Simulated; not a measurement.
# ThS (PtS type): a single-point run

Wanted: a converged single-point run for ThS (PtS type), and a check of what comes out. The structure is shown as the input types it.

Method: DFT LDA, scalar-relativistic, plane waves, PAW.

### 1 Starting point

The structure is tetragonal, space group P4_2/mmc (No. 131). The conventional cell has a = 4.243 Å, b = 4.243 Å, c = 6.747 Å, α = 90.00°, β = 90.00°, γ = 90.00°. Around Th (site symmetry mmm) lie 4 S at 2.71 Å. Around S (site symmetry -4m2) lie 4 Th at 2.71 Å.

As a file:

```
CELL_PARAMETERS angstrom
4.24256 0.00000 0.00000
0.00000 4.24256 0.00000
0.00000 0.00000 6.74704
ATOMIC_POSITIONS crystal
Th 0.00000 0.50000 0.00000
Th 0.50000 0.00000 0.50000
S 0.00000 0.00000 0.25000
S 0.00000 0.00000 0.75000
```

### 2 The run

input.yaml reads:

```yaml
crystal:
  lattice:
    - [4.2425598832, 0.0, 0.0]
    - [0.0, 4.2425598832, 0.0]
    - [0.0, 0.0, 6.7470390674]
  atoms:
    - { symbol: Th, position: [0.0, 0.5, 0.0] }
    - { symbol: Th, position: [0.5, 0.0, 0.5] }
    - { symbol: S, position: [0.0, 0.0, 0.25] }
    - { symbol: S, position: [0.0, 0.0, 0.75] }
basis:
  ecutwfc: 420
  ecutrho_ratio: 4
kpoints:
  mp_grid: { grid: [8, 8, 6] }
hamiltonian:
  xc: lda
scf:
  occupations: { method: gaussian, width: 0.05 }
  max_iter: 50
output:
  forces: true
  stress: true
total_charge: 6
```

On the command line:

```
> dft run input.yaml --threads 4 --pin off --max-ram 4096MiB --backend cpu --events-out ev --progress --plain --runs-dir out
```

Q: Will this input give a usable result? If not, why, and what should change?

The program finished normally. It gives a pressure of 32 GPa, which is large and calls for a look at the input.

In the input, total_charge is 6. The net charge is not the one intended, so the run treats another number of electrons.

The test: delete total_charge (the default then holds).

The run behind this (4 atoms in its input) took 7.7 s of wall time on 4 threads of Arm Neoverse N1, with a peak memory of 0.47 GiB. The host was shared with other jobs. The program was a development build.
